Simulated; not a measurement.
# HfSiMo: the cost of one run

Method: DFT PBE, scalar-relativistic, plane waves, PAW.

**1. The system as given**

It takes space group P4/mmm (No. 123, tetragonal). The conventional cell has a = 3.197 Å, b = 3.197 Å, c = 5.566 Å, α = 90.00°, β = 90.00°, γ = 90.00°. Around Hf (site symmetry 4/mmm) lie 4 Mo at 2.26 Å and 2 Si at 2.78 Å. Si (site symmetry 4/mmm) is surrounded by 2 Hf at 2.78 Å. Mo (site symmetry 4/mmm) has 4 Hf at 2.26 Å as nearest neighbours.

Coordinates:

```
Hf Si Mo
1.0
     3.19747    0.00000    0.00000
     0.00000    3.19747    0.00000
     0.00000    0.00000    5.56635
Hf Si Mo
1 1 1
Cartesian
  0.0000 0.0000 2.7832
  0.0000 0.0000 0.0000
  1.5987 1.5987 2.7832
```

Recipe of the guess: random cell by space group and Wyckoff sites (P4/mmm, No. 123). The dimensions are guesses.

**2. The guess as it stands, on a coarse mesh**

input.yaml

```yaml
crystal:
  lattice:
    - [3.19746991, 0.0, 0.0]
    - [0.0, 3.19746991, 0.0]
    - [0.0, 0.0, 5.56635384]
  atoms:
    - { symbol: Hf, position: [0.0, 0.0, 0.5] }
    - { symbol: Si, position: [0.0, 0.0, 0.0] }
    - { symbol: Mo, position: [0.5, 0.5, 0.5] }
basis:
  ecutwfc: 420
kpoints:
  mp_grid: { grid: [6, 6, 4] }
hamiltonian:
  xc: pbe
scf:
  occupations: { method: gaussian, width: 0.1 }
  lower_state_search: "off"
output:
  forces: true
  stress: true
  eigenvalues: true
```

The run is started by

```sh
$ dft run input.yaml --threads 1 --pin off --max-ram 2560MiB --backend cpu --events-out ev --progress --plain --runs-dir out
```

Q: Estimate wall time and peak memory on 1 thread of Intel Xeon at 2.70GHz, shared host.

About 3.6 s, with a peak of 0.39 GiB.
